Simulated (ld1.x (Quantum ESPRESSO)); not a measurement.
# Pseudopotential generation for mercury: TM, LDA (PW92)

Aim: build the potential from the settings below, then test how well it stands in for the atom: other configurations, scattering, ghost states and the plane-wave cutoff that it needs.

Method: ld1.x (Quantum ESPRESSO) 7.5, LDA (PW92), scalar-relativistic.

## 1. The design

The settings as typed:

```
element                        : mercury (Hg, Z = 80)
type                           : norm-conserving Troullier–Martins (Kleinman–Bylander form)
frozen core                    : [Kr] 4d10 4f14
valence charge                 : 20
reference configuration        : 5s2 5p6 5d10 6s2 6p0
partial waves                  : 5p (bound): rc 1.80 bohr; 5d (bound): rc 1.95 bohr; 5s (bound): rc 1.15 bohr
occupied shells without a wave : 6s
local potential                : the s channel
core correction                : a·sin(br)/r model core, default radius (core density twice the valence density)
```

The outer shells as boxes (Hund's rule for the drawing; the calculation is spin-unpolarised):

```
[Kr] core
4d [↑↓][↑↓][↑↓][↑↓][↑↓]
4f [↑↓][↑↓][↑↓][↑↓][↑↓][↑↓][↑↓]
5s [↑↓]
5p [↑↓][↑↓][↑↓]
5d [↑↓][↑↓][↑↓][↑↓][↑↓]
6s [↑↓]
6p [  ][  ][  ]
```

The nodes and maxima of the atom's own shells, from an earlier all-electron run, set the scale for the radii.

All-electron outer shells of the reference configuration (LDA (PW92), scalar-relativistic, ld1.x):

```json
{"shell": "4d", "level (eV)": "-348.68", "outermost node (bohr)": "0.20", "outermost maximum (bohr)": "0.40"}
{"shell": "5s", "level (eV)": "-118.56", "outermost node (bohr)": "0.47", "outermost maximum (bohr)": "0.82"}
{"shell": "4f", "level (eV)": "-96.33", "outermost node (bohr)": "–", "outermost maximum (bohr)": "0.37"}
{"shell": "5p", "level (eV)": "-66.76", "outermost node (bohr)": "0.51", "outermost maximum (bohr)": "0.92"}
{"shell": "5d", "level (eV)": "-10.07", "outermost node (bohr)": "0.55", "outermost maximum (bohr)": "1.17"}
{"shell": "6s", "level (eV)": "-7.13", "outermost node (bohr)": "1.08", "outermost maximum (bohr)": "2.21"}
{"shell": "6p", "level (eV)": "-1.18", "outermost node (bohr)": "1.27", "outermost maximum (bohr)": "3.26"}
```

## 2. The generation run

Hg.in reads:

```
 &input
   title='Hg', zed=80., rel=1, dft='PW', iswitch=3,
   config='[Xe] 4f14 5d10 6s2 6p0',
   nld=3, rlderiv=2.15, eminld=-11.0, emaxld=5.0, deld=0.04
 /
 &inputp
   pseudotype=2, tm=.true., lloc=0,
   nlcc=.true.,
   file_pseudopw='Hg.UPF', file_wfcaegen='ae.wfc', file_wfcncgen='nc.wfc', file_beta='beta', file_chi='chi'
 /
3
5P  2  1   6.00   0.00  1.80  1.80  0.0
5D  3  2  10.00   0.00  1.95  1.95  0.0
5S  1  0   2.00   0.00  1.15  1.15  0.0
 &test
   configts(1)='5s2 5p6 5d10 6s2 6p0'
 /
```

Launch:

```sh
$ ld1.x < Hg.in > Hg.out
```

The output, Hg.out (without the banner and most projector matrices):

```text
     Program LD1 v.7.5
     --------------------------- All-electron run ----------------------------

     Hg
     scalar relativistic calculation

     atomic number is 80.00
     dft =PW   lsd =0 sic =0 latt =0  beta=0.20 tr2=1.0E-14
     Exchange-correlation= PW
                           (   1   4   0   0   0   0   0)
     mesh =1279 r(mesh) =  98.78773 a.u. xmin = -7.00 dx = 0.01250
     1 Ry =  13.60569312 eV, c = 137.03599908

     n l     nl                  e(Ry)          e(Ha)          e(eV)
     1 0     1S 1( 2.00)     -6109.3419     -3054.6709    -83121.8307
     2 0     2S 1( 2.00)     -1082.8636      -541.4318    -14733.1098
     2 1     2P 1( 6.00)      -934.0125      -467.0063    -12707.8875
     3 0     3S 1( 2.00)      -256.9416      -128.4708     -3495.8682
     3 1     3P 1( 6.00)      -213.9488      -106.9744     -2910.9215
     4 0     4S 1( 2.00)       -56.4431       -28.2215      -767.9468
     4 1     4P 1( 6.00)       -42.3458       -21.1729      -576.1441
     3 2     3D 1(10.00)      -168.6771       -84.3386     -2294.9695
     5 0     5S 1( 2.00)        -8.7139        -4.3570      -118.5589
     5 1     5P 1( 6.00)        -4.9068        -2.4534       -66.7605
     4 2     4D 1(10.00)       -25.6277       -12.8139      -348.6826
     4 3     4F 1(14.00)        -7.0798        -3.5399       -96.3250
     5 2     5D 1(10.00)        -0.7401        -0.3700       -10.0691
     6 0     6S 1( 2.00)        -0.5239        -0.2620        -7.1283
     6 1     6P 1( 0.00)        -0.0870        -0.0435        -1.1835

     final scf error:  6.2E-15 reached in  37 iterations

     Etot =  -39223.948284 Ry,  -19611.974142 Ha, -533669.003419 eV

     Ekin =   44033.233741 Ry,   22016.616871 Ha,  599102.665495 eV
     Encl =  -97747.019435 Ry,  -48873.509717 Ha,-1329915.950119 eV
     Eh   =   15209.060212 Ry,    7604.530106 Ha,  206929.805929 eV
     Exc  =    -719.222802 Ry,    -359.611401 Ha,   -9785.524725 eV

     normalization and overlap integrals

     s(1S/1S) =  1.000000  <r> =   0.0166  <r2> =    0.0004  r(max) =   0.0102
     s(2S/2S) =  1.000000  <r> =   0.0700  <r2> =    0.0058  r(max) =   0.0589
     s(2P/2P) =  1.000000  <r> =   0.0633  <r2> =    0.0049  r(max) =   0.0488
     s(3S/3S) =  1.000000  <r> =   0.1808  <r2> =    0.0374  r(max) =   0.1662
     s(3P/3P) =  1.000000  <r> =   0.1822  <r2> =    0.0385  r(max) =   0.1662
     s(4S/4S) =  1.000000  <r> =   0.3995  <r2> =    0.1801  r(max) =   0.3746
     s(4P/4P) =  1.000000  <r> =   0.4258  <r2> =    0.2060  r(max) =   0.3938
     s(3D/3D) =  1.000000  <r> =   0.1651  <r2> =    0.0319  r(max) =   0.1361
     s(5S/5S) =  1.000000  <r> =   0.9003  <r2> =    0.9094  r(max) =   0.8232
     s(5P/5P) =  1.000000  <r> =   1.0386  <r2> =    1.2205  r(max) =   0.9212
     s(4D/4D) =  1.000000  <r> =   0.4492  <r2> =    0.2331  r(max) =   0.4037
     s(4F/4F) =  1.000000  <r> =   0.4826  <r2> =    0.2811  r(max) =   0.3653
     s(5D/5D) =  1.000000  <r> =   1.5013  <r2> =    2.6962  r(max) =   1.1682
     s(6S/6S) =  1.000000  <r> =   2.6781  <r2> =    8.2411  r(max) =   2.2100
     s(6P/6P) =  1.000000  <r> =   4.3611  <r2> =   22.8725  r(max) =   3.2559

     ------------------------ End of All-electron run ------------------------

     --------------------- Generating NC pseudopotential ---------------------

      Generating local pot.: lloc=0, matching radius rcloc =   1.1500

      Computing core charge for nlcc:

       r > 0.72 : true rho core
       r < 0.72 : rho core = a sin(br)/r    a=  58.15  b=   3.74

      Integrated core pseudo-charge :  16.61

      Wfc   5P  rcut= 1.809  Using Troullier-Martins method

      Wfc   5D  rcut= 1.950  Using Troullier-Martins method

     ------------------- End of pseudopotential generation -------------------

     [... the all-electron block is printed once more ...]


     Computing logarithmic derivative in   2.14201
     Computing logarithmic derivative in   2.14201
     Computing the partial wave expansion
       no projector for channel:   0
     R is outside the sphere for l=    1 j= 0.00
     R is outside the sphere for l=    2 j= 0.00

     ---------------------- Testing the pseudopotential ----------------------

     Hg
     scalar relativistic calculation

     atomic number is 80.00   valence charge is 20.00
     dft =PW   lsd =0 sic =0 latt =0  beta=0.20 tr2=1.0E-14
     mesh =1279 r(mesh) =  98.78773 xmin = -7.00 dx = 0.01250

     n l     nl             e AE (Ry)        e PS (Ry)    De AE-PS (Ry)
     1 0     5S   1( 2.00)       -8.71392       -8.71397        0.00005
     2 1     5P   1( 6.00)       -4.90681       -4.90681       -0.00000
     3 2     5D   1(10.00)       -0.74006       -0.74007        0.00000
     2 0     6S   1( 2.00)       -0.52392       -0.56423        0.04031  !
     3 1     6P   1( 0.00)       -0.08699       -0.09302        0.00603  !

     eps = 2.3E-15  iter = 22

     Etot =  -39223.948284 Ry,  -19611.974142 Ha, -533669.003419 eV
     Etotps =  -356.761866 Ry,    -178.380933 Ha,   -4853.992467 eV

     Ekin =      96.541293 Ry,      48.270647 Ha,    1313.511212 eV
     Encl =    -644.619894 Ry,    -322.309947 Ha,   -8770.500460 eV
     Ehrt =     263.813452 Ry,     131.906726 Ha,    3589.364874 eV
     Ecxc =     -79.283653 Ry,     -39.641826 Ha,   -1078.709051 eV
     (Ecc =     -43.476463 Ry,     -21.738231 Ha,    -591.527412 eV)
     Epseu=       6.786935 Ry,       3.393468 Ha,      92.340959 eV

     ---------------------- End of pseudopotential test ----------------------
```

Run time: 2.8 s. Hardware: 1 thread of Neoverse-V1, shared host. (Generation and the later configuration tests together.)

Partial waves on a coarse radial grid (AE all-electron, PS pseudo):

```csv
r (bohr),5s AE,5s PS,5d AE,5d PS
0.098,0.2766,0.0934,0.2965,0.0027
0.195,0.0802,0.1963,-0.0282,0.0207
0.292,-0.6729,0.3205,-0.3934,0.0655
0.390,-0.5049,0.4778,-0.4033,0.1439
0.488,0.1271,0.6708,-0.1778,0.2534
0.585,0.7172,0.8841,0.1149,0.3835
0.682,1.0930,1.0819,0.3859,0.5211
0.780,1.2530,1.2117,0.6010,0.6521
0.878,1.2525,1.2329,0.7509,0.7613
0.975,1.1569,1.1533,0.8422,0.8394
1.072,1.0159,1.0158,0.8882,0.8849
1.170,0.8599,0.8599,0.9003,0.9001
1.268,0.7096,0.7096,0.8880,0.8901
1.365,0.5761,0.5761,0.8597,0.8623
1.463,0.4601,0.4601,0.8208,0.8227
1.560,0.3645,0.3645,0.7762,0.7773
1.658,0.2856,0.2856,0.7283,0.7286
1.755,0.2230,0.2230,0.6800,0.6801
1.852,0.1731,0.1731,0.6323,0.6323
1.950,0.1334,0.1334,0.5856,0.5856
2.047,0.1028,0.1028,0.5415,0.5415
2.145,0.0788,0.0788,0.4994,0.4994
2.242,0.0604,0.0604,0.4602,0.4602
2.340,0.0460,0.0460,0.4233,0.4233
2.438,0.0350,0.0350,0.3890,0.3890
2.535,0.0267,0.0267,0.3576,0.3576
```

[end of part 1 of 2]
